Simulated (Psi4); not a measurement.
# AgF (SMILES [F][Ag]): HF/STO-3G

Aim: the energy change on altering one bond length of AgF at HF/STO-3G, from 2 runs. 

Program for the calculation: Psi4 1.11.

1 further run of the same task is left out (set aside as unsound or not needed).

### Step 1. The molecule

AgF: 2 atoms, total charge 0, spin state singlet. As SMILES, `[F][Ag]`. The coordinates come from a PBE0-D4/def2-TZVP relaxation.

Bond lengths: F1–Ag2 1.986 Å.

### Step 2. The energy at HF/STO-3G

agf_ase.py reads:

```python
import numpy as np
from ase.calculators.psi4 import Psi4
from ase import Atoms

atoms = Atoms(['F', 'Ag'], positions=[
    [0.860000, -0.334300, 0.425600],
    [-0.830500, 0.274100, -0.421500],
])
calc = Psi4(atoms=atoms, method='scf', basis='STO-3G', memory='1600MB', num_threads=1, charge=0, multiplicity=1, label='agf', reference='rhf')
calc.psi4.set_options({'puream': True, 'e_convergence': 1e-09, 'd_convergence': 1e-08, 'scf_type': 'pk'})
atoms.calc = calc

print(f'energy: {atoms.get_potential_energy():.6f} eV')
```

Run with:

```bash
python agf_ase.py
```

agf.dat:

```text
[...]
  Running in c1 symmetry.
[...]
  Nuclear repulsion =  112.691048191577934
[...]
  Multiplicity = 1
[...]
  Nalpha       = 28
  Nbeta        = 28
[...]
    Number of basis functions: 32
[...]
   @RHF iter   1: -5244.27292342565397   -2.64253e+00   1.30153e-02 ADIIS/DIIS
[...]
   @RHF iter  14: -5244.50421121615454   -3.63798e-12   1.74630e-09 DIIS
[...]
    Orbital Energies [Eh]
    ---------------------
    Doubly Occupied:
       1A   -904.220516     2A   -132.212814     3A   -124.621577
       4A   -124.618968     5A   -124.618968     6A    -25.757736
       7A    -24.760919     8A    -21.799396     9A    -21.782398
      10A    -21.782398    11A    -14.117837    12A    -14.117837
      13A    -14.108010    14A    -14.108010    15A    -14.105306
      16A     -3.774527    17A     -2.624696    18A     -2.606777
      19A     -2.606777    20A     -1.318232    21A     -0.402162
      22A     -0.402162    23A     -0.354344    24A     -0.354344
      25A     -0.351366    26A     -0.341610    27A     -0.341610
      28A     -0.224671
[...]
  @RHF Final Energy: -5244.50421121615454
   => Energetics <=
    Nuclear Repulsion Energy =            112.6910481915779343
    One-Electron Energy =               -7489.5185836735290650
    Two-Electron Energy =                2132.3233242657966002
    Total Energy =                      -5244.5042112161536352
[...]
 Multipole Moments:
 ------------------------------------------------------------------------------------
     Multipole            Electronic (a.u.)      Nuclear  (a.u.)        Total (a.u.)
 ------------------------------------------------------------------------------------
 L = 1.  Multiply by 2.5417464519 to convert [e a0] to [Debye]
 Dipole X            :         -2.6882984            1.7563592           -0.9319392
 Dipole Y            :          0.9675012           -0.6321023            0.3353989
 Dipole Z            :         -1.3470912            0.8801017           -0.4669895
 Magnitude           :                                                    1.0950262
[...]
```

On the terminal:

```text
energy: -142710.228598 eV
```

Run time: 1.6 s. Hardware: 1 thread of Intel Xeon Platinum 8559C (Emerald Rapids), shared host; peak memory 0.19 GiB.

### Step 3. The distorted shape: energy and gradient at HF/STO-3G

agf.xyz reads:

```xyz
2
AgF
F      1.113589    -0.425565     0.552672
Ag    -0.830500     0.274100    -0.421500
```

calc.py reads:

```python
import psi4

psi4.set_memory(1600000000)
psi4.set_num_threads(1)
psi4.core.set_output_file('run.log', False)

with open('agf.xyz') as f:
    atoms = ''.join(f.readlines()[2:])
m = psi4.geometry('0 1\n' + atoms + 'symmetry c1\nno_reorient\nno_com')

psi4.set_options({
    'basis': 'STO-3G',
    'puream': True,
    'e_convergence': 1e-09,
    'd_convergence': 1e-08,
    'scf_type': 'pk',
})

e_tot = psi4.gradient("hf")
print('gradient / Eh bohr^-1')
print(e_tot.np.round(6))
for k, v in sorted(psi4.core.scalar_variables().items()):
    print(f'{k:45s} {v:18.10f}')
```

Run with:

```bash
python calc.py
```

run.log:

```text
[...]
  Running in c1 symmetry.
[...]
  Nuclear repulsion =   97.991510932085092
[...]
  Multiplicity = 1
[...]
  Nalpha       = 28
  Nbeta        = 28
[...]
    Number of basis functions: 32
[...]
   @RHF iter   1: -5244.25229565372047   -2.82023e+00   1.27212e-02 ADIIS/DIIS
[...]
   @RHF iter  16: -5244.44018344382221   -1.09139e-11   2.06062e-09 DIIS
[...]
    Orbital Energies [Eh]
    ---------------------
    Doubly Occupied:
       1A   -904.200221     2A   -132.192283     3A   -124.600702
       4A   -124.598662     5A   -124.598662     6A    -25.725943
       7A    -24.742287     8A    -21.779446     9A    -21.764596
      10A    -21.764596    11A    -14.098653    12A    -14.098653
      13A    -14.090338    14A    -14.090338    15A    -14.086401
      16A     -3.763173    17A     -2.612477    18A     -2.596982
      19A     -2.596982    20A     -1.277057    21A     -0.381896
      22A     -0.381896    23A     -0.348189    24A     -0.348189
      25A     -0.325254    26A     -0.325254    27A     -0.282688
      28A     -0.225947
[...]
  @RHF Final Energy: -5244.44018344382221
   => Energetics <=
    Nuclear Repulsion Energy =             97.9915109320850917
    One-Electron Energy =               -7461.0678598472677550
    Two-Electron Energy =                2118.6361654713600728
    Total Energy =                      -5244.4401834438222068
[...]
 Multipole Moments:
 ------------------------------------------------------------------------------------
     Multipole            Electronic (a.u.)      Nuclear  (a.u.)        Total (a.u.)
 ------------------------------------------------------------------------------------
 L = 1.  Multiply by 2.5417464519 to convert [e a0] to [Debye]
 Dipole X            :         53.6747296          -54.8232207           -1.1484911
 Dipole Y            :        -16.6936286           17.1069631            0.4133345
 Dipole Z            :         27.4613286          -28.0368310           -0.5755024
 Magnitude           :                                                    1.3494740
[...]
  -Total Gradient:
     Atom            X                  Y                   Z
    ------   -----------------  -----------------  -----------------
       1        0.094790925754    -0.034114638304     0.047499196653
       2       -0.094790925555     0.034114638533    -0.047499196959
[...]
```

The script printed:

```text
gradient / Eh bohr^-1
[[ 0.094791 -0.034115  0.047499]
 [-0.094791  0.034115 -0.047499]]
CURRENT ENERGY                                  -5244.4401834438
CURRENT REFERENCE ENERGY                        -5244.4401834438
DD SOLVATION ENERGY                                 0.0000000000
HF KINETIC ENERGY                                5241.5361579306
HF POTENTIAL ENERGY                            -10485.9763413744
HF TOTAL ENERGY                                 -5244.4401834438
HF VIRIAL RATIO                                     2.0005540409
NUCLEAR REPULSION ENERGY                           97.9915109321
ONE-ELECTRON ENERGY                             -7461.0678598473
PCM POLARIZATION ENERGY                             0.0000000000
PE ENERGY                                           0.0000000000
SCF ITERATION ENERGY                            -5244.4401834438
SCF ITERATIONS                                     16.0000000000
SCF TOTAL ENERGY                                -5244.4401834438
TWO-ELECTRON ENERGY                              2118.6361654714
```

It took 2.1 s on 1 thread of Intel Xeon Platinum 8559C (Emerald Rapids), shared host; peak memory 0.19 GiB.

### Step 4. Results

Level: HF/STO-3G.

```
                                                          quantity           value
                                         first shape: total energy  -5244.50421 Eh
                                        first shape: dipole moment          2.78 D
                                          first shape: HOMO energy        -6.11 eV
                                          first shape: LUMO energy         3.90 eV
                                        first shape: HOMO–LUMO gap        10.02 eV
                                     distorted shape: total energy  -5244.44018 Eh
                                    distorted shape: dipole moment          3.43 D
                                      distorted shape: HOMO energy        -6.15 eV
                                      distorted shape: LUMO energy         3.58 eV
                                    distorted shape: HOMO–LUMO gap         9.73 eV
                         distorted shape: largest force on an atom      5.727 eV/Å
energy change with the F1–Ag2 bond stretched from 1.986 to 2.284 Å        1.742 eV
```

With the F1–Ag2 bond stretched from 1.986 to 2.284 Å the energy rises by 1.74 eV (168 kJ/mol). The first shape isn't relaxed at this level, so the change isn't measured from a minimum. The minimal basis adds a large error of its own. Relativity is left out (first shape) although the molecule holds a heavy atom. Relativity is left out (distorted shape) although the molecule holds a heavy atom.
